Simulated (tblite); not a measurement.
# GFN1-xTB run of Si2H5OF (SMILES O[SiH2][SiH2]F)

Aim: the vertical ionisation energy of Si2H5OF at GFN1-xTB, from 2 runs. Input form: an ASE script.

The results are computed with tblite 0.8.0.

19 further runs of the same task are left out: 19 set aside as unsound or not needed.

## Step 1: The system as given

The species is Si2H5OF (9 atoms), meant as a singlet with charge 0. As SMILES, `O[SiH2][SiH2]F`. Geometry: relaxed at GFN2-xTB. This is one conformer, not always the lowest.

Bond lengths: O1–Si2 1.630 Å, Si2–Si3 2.289 Å, Si3–F4 1.620 Å, O1–H5 0.953 Å, Si2–H6 1.472 Å, Si2–H7 1.472 Å, Si3–H8 1.463 Å, Si3–H9 1.463 Å. Some angles: O1–Si2–Si3 100.6°, Si2–Si3–F4 106.4°, O1–Si2–H6 109.1°, O1–Si2–H7 109.1°, Si3–Si2–H6 116.6°, Si3–Si2–H7 116.3°, Si2–O1–H5 122.3°, Si2–Si3–H8 117.6°, Si2–Si3–H9 117.6°, F4–Si3–H8 102.4°.

## Step 2: Energy and forces at GFN1-xTB

calc.py reads:

```python
import json
import numpy as np
from ase import Atoms
from ase.units import Bohr
from tblite.ase import TBLite
from ase.units import kcal, mol as mol_
from ase.units import Debye

system = Atoms(["O", "Si", "Si", "F", "H", "H", "H", "H", "H"], positions=Bohr * np.array([
    [-0.554162, 2.843055, -1.953580],
    [1.347942, 1.096495, -0.273047],
    [-1.329082, -2.092380, 0.902722],
    [0.330400, -4.031636, 2.592685],
    [-0.015817, 4.371107, -2.739838],
    [3.536056, 0.372711, -1.830200],
    [2.415467, 2.632332, 1.784903],
    [-3.413110, -1.455146, 2.604950],
    [-2.317711, -3.736499, -1.088596],
]))
start = system.get_positions()

system.calc = TBLite(
    method="GFN1-xTB",
    multiplicity=1,
    accuracy=0.1,
    spin_polarization=1.0,
)
print(f"E: {system.get_potential_energy() / (kcal / mol_):.6f} kcal/mol")
print(f"Dipole: {np.linalg.norm(system.get_dipole_moment()) / Debye:.4f} D")
for a, q in zip(system, system.get_charges()):
    print(f"{a.symbol}{a.index + 1} {q:+.4f}")
print("Forces (eV/angstrom):")
for a, F in zip(system, system.get_forces()):
    print(f"{a.symbol:<2} {F[0]:11.6f} {F[1]:11.6f} {F[2]:11.6f}")
json.dump(dict(energy=system.get_potential_energy(), forces=system.get_forces().tolist(), dipole=system.get_dipole_moment().tolist(), charges=system.get_charges().tolist(),
               symbols=system.get_chemical_symbols(), start=start.tolist(), final=system.positions.tolist()), open("results.json", "w"))
```

The run is started by

```console
$ python calc.py
```

The log of the run:

```text
------------------------------------------------------------
  cycle        total energy    energy error   density error
------------------------------------------------------------
      1     -16.28704193716  -1.6377653E+01   3.4230412E-01
      2     -16.40664768981  -1.1960575E-01   1.7880116E-01
      3     -16.40908778485  -2.4400950E-03   5.6111017E-02
      4     -16.40931998215  -2.3219730E-04   7.7194631E-03
      5     -16.40937633698  -5.6354826E-05   3.4989464E-03
      6     -16.40942971349  -5.3376518E-05   5.2757783E-04
      7     -16.40943030230  -5.8880907E-07   1.6341127E-04
      8     -16.40943042738  -1.2507322E-07   4.7046071E-05
      9     -16.40943043294  -5.5584266E-09   2.1994770E-05
     10     -16.40943043524  -2.3074520E-09   5.0622447E-07
------------------------------------------------------------

 total:                                   0.021 sec
E: -10297.073059 kcal/mol
Dipole: 3.5284 D
O1 -0.5111
Si2 +0.3217
Si3 +0.3477
F4 -0.2478
H5 +0.3741
H6 -0.0783
H7 -0.0786
H8 -0.0639
H9 -0.0638
Forces (eV/angstrom):
O     0.705132    0.367462   -0.010729
Si    0.141080    0.055191    0.008799
Si    0.194695   -0.865131    0.590359
F    -0.312284    0.119713   -0.165374
H    -0.516030    0.292512   -0.343364
H    -0.089474    0.086693    0.130230
H     0.005078   -0.085916   -0.152293
H    -0.027209   -0.060404   -0.151175
H    -0.100988    0.089879    0.093548
```

It took 0.45 s on 1 thread of Intel Xeon at 2.50GHz (Skylake/Cascade Lake), shared host.

## Step 3: The doublet cation, same level

job.py reads:

```python
import json
import numpy as np
from ase import Atoms
from tblite.ase import TBLite
from ase.units import Hartree
from ase.units import Debye

atoms = Atoms(
    symbols=["O", "Si", "Si", "F", "H", "H", "H", "H", "H"],
    positions=[
        [-0.293250, 1.504480, -1.033790],
        [0.713300, 0.580240, -0.144490],
        [-0.703320, -1.107240, 0.477700],
        [0.174840, -2.133450, 1.371990],
        [-0.008370, 2.313090, -1.449860],
        [1.871200, 0.197230, -0.968500],
        [1.278210, 1.392970, 0.944530],
        [-1.806140, -0.770030, 1.378480],
        [-1.226480, -1.977270, -0.576060],
    ],
)
start = atoms.get_positions()

atoms.calc = TBLite(
    method="GFN1-xTB",
    charge=1,
    multiplicity=2,
    accuracy=0.1,
    spin_polarization=1.0,
)
print(f"E: {atoms.get_potential_energy() / Hartree:.6f} Eh")
print(f"Dipole: {np.linalg.norm(atoms.get_dipole_moment()) / Debye:.4f} D")
for a, q in zip(atoms, atoms.get_charges()):
    print(f"{a.symbol}{a.index + 1} {q:+.4f}")
print("Forces (eV/angstrom):")
for a, F in zip(atoms, atoms.get_forces()):
    print(f"{a.symbol:<2} {F[0]:11.6f} {F[1]:11.6f} {F[2]:11.6f}")
json.dump(dict(energy=atoms.get_potential_energy(), forces=atoms.get_forces().tolist(), dipole=atoms.get_dipole_moment().tolist(), charges=atoms.get_charges().tolist(),
               symbols=atoms.get_chemical_symbols(), start=start.tolist(), final=atoms.positions.tolist()), open("results.json", "w"))
```

The run is started by

```console
$ python job.py
```

The log of the run:

```text
------------------------------------------------------------
  cycle        total energy    energy error   density error
------------------------------------------------------------
      1     -15.65874168449  -1.5749353E+01   3.9333629E-01
      2     -15.90628328617  -2.4754160E-01   1.9351176E-01
      3     -15.91056754668  -4.2842605E-03   7.6374740E-02
      4     -15.91129000517  -7.2245848E-04   1.6810527E-02
      5     -15.91170190438  -4.1189922E-04   6.6606478E-03
      6     -15.91195702549  -2.5512110E-04   1.9416785E-03
      7     -15.91197013731  -1.3111826E-05   1.0891065E-03
      8     -15.91197457373  -4.4364197E-06   7.0808871E-04
      9     -15.91197771188  -3.1381523E-06   9.2339157E-05
     10     -15.91197769883   1.3052354E-08   7.0988420E-05
     11     -15.91197773226  -3.3423426E-08   6.1058431E-06
     12     -15.91197773228  -2.5455194E-11   5.2918609E-06
     13     -15.91197773244  -1.6038015E-10   1.7156352E-06
------------------------------------------------------------

 total:                                   0.030 sec
E: -15.911978 Eh
Dipole: 2.0383 D
O1 -0.4784
Si2 +0.5487
Si3 +0.5790
F4 -0.1842
H5 +0.4266
H6 +0.0164
H7 +0.0163
H8 +0.0378
H9 +0.0379
Forces (eV/angstrom):
O     1.098892   -0.508832    0.659587
Si    0.748979    1.607446   -0.779978
Si   -0.496237   -2.308598    1.278367
F    -0.476829    0.752003   -0.604913
H    -0.638628    0.520185   -0.523499
H    -0.236452   -0.359012   -0.007353
H    -0.298051   -0.221302    0.210608
H     0.104148    0.353779    0.036418
H     0.194178    0.164330   -0.269236
```

Run time: 0.56 s. Hardware: 1 thread of Intel Xeon at 2.50GHz (Skylake/Cascade Lake), shared host.

## Step 4: What came out

Level: GFN1-xTB.

```
                                          quantity         value
                     singlet Si2H5OF: total energy  -16.40943 Eh
                    singlet Si2H5OF: dipole moment        3.53 D
         singlet Si2H5OF: largest force on an atom    1.065 eV/Å
                      doublet cation: total energy  -15.91198 Eh
          doublet cation: largest force on an atom    2.685 eV/Å
vertical ionisation energy (to the doublet cation)     13.536 eV
```

In words: Removing an electron at fixed nuclei costs 13.54 eV (1306 kJ/mol). The largest force (singlet Si2H5OF) is 1.07 eV/Å: the shape isn't a stationary point for this species at this level. No empirical shift is applied, and without it xTB methods put this difference several eV too high. Mulliken charges (doublet cation) run from -0.48 on O1 to +0.58 on Si3.
